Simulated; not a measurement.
I need a ladder of methods at one geometry of C₂H₄OSe, SMILES OC1C[Se]1. Use the DFT code, driven from Python. Level of theory (for the species named): r2scan0, def2-SVP basis, multiplicity 1. The script varies functional: r2scan0, r2scan, revpbe, b3lyp.

`c2h4ose.xyz`
```text
8

O     0.12630    1.28930   -0.65430
C    -0.30930    0.31410    0.21080
C     0.55550   -0.84410    0.14510
Se   -1.07460   -1.19450   -0.71460
H    -0.74050    1.86320   -0.83210
H    -0.68490    0.62570    1.21330
H     0.74310   -1.36450    1.13460
H     1.47660   -0.74640   -0.55860
```

Script `methods_c2h4ose.py`:
```python
"""One geometry of C2H4OSe, method by method."""

from pathlib import Path

import dft as az
import numpy as np

molecule = az.Crystal.molecule_from_extxyz("c2h4ose.xyz")

model = molecule.calculation().basis(gaussian="def2-SVP")

print("functional    E (Ha)        dipole (D)   HOMO (eV)  LUMO (eV)")
for name in ["r2scan0", "r2scan", "revpbe", "b3lyp"]:
    summary = model.functional(name).forces().orbitals().run(threads=1, runs_dir="runs").report
    lines = Path(summary["orbitals_path"]).read_text().splitlines()
    field_of = lambda key: [line.split("=")[1].strip() for line in lines if line.startswith(key)]
    orbitals = [(27.211386 * float(e), s, float(n)) for e, s, n in zip(field_of("Ene="), field_of("Spin="), field_of("Occup="))]
    homo = max(e for e, _, n in orbitals if n > 0.5)
    lumo = min(e for e, _, n in orbitals if n < 0.5)
    dipole = 4.803205 * np.linalg.norm(summary["charge_distribution"]["dipole_moment_e_ang"])
    print(f"{name:10s} {summary['free_energy_ev'] / 27.211386246:14.6f} {dipole:9.3f} {homo:11.3f} {lumo:10.3f}")
```

```console
$ python methods_c2h4ose.py
functional    E (Ha)        dipole (D)   HOMO (eV)  LUMO (eV)
r2scan0      -2554.816005     1.828      -6.254      0.213
r2scan       -2554.846467     1.819      -5.132     -0.633
revpbe       -2554.697195     1.701      -4.797     -0.724
b3lyp        -2554.968021     1.695      -5.775     -0.084
```

Caveats:
- Total energies depend on the basis set; only differences at equal settings carry meaning.
- The geometry is a force-field or estimated start, not a minimum of this method, and the basis set is short of its limit. A lower total doesn't mark the better method: functionals have no common bound, and MP2 and coupled cluster aren't variational.
- b3lyp holds the VWN-RPA fit, as in Gaussian; the form of ORCA and Turbomole is b3lyp5.
- Levels such as HOMO and LUMO are orbital energies: with these approximate functionals they aren't the ionisation energy and electron affinity, and their gap isn't the fundamental gap.
- Run time: 9.4 s on 1 thread of Intel(R) Xeon(R) 6975P-C (Granite Rapids) (shared host), peak memory 0.28 GiB.
